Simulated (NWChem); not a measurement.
CC=C(F)F (C$_{3}$H$_{4}$F$_{2}$), optimised at PBE-D3(BJ)/def2-SVP with NWChem:

| Property | Result |
|---|---|
| highest occupied level (eV) | -5.76 |
| orbital gap (eV) | 5.60 |
| dipole (D) | 1.28 |
| highest harmonic frequency (cm⁻¹) | 3140 |
| zero-point energy (kcal/mol) | 39.6 |

Question: One C atom is replaced by Si, giving C(=C(F)F)[SiH3] (C2H4F2Si), optimised at the same level. How do these values move?

Answer: 
| quantity | new value | change |
|---|---|---|
| highest occupied level (eV) | -6.39 | -0.63 |
| orbital gap (eV) | 5.32 | -0.28 |
| dipole (D) | 0.59 | -0.69 |
| highest harmonic frequency (cm⁻¹) | 3132 | -8 |
| zero-point energy (kcal/mol) | 31.7 | -7.9 |
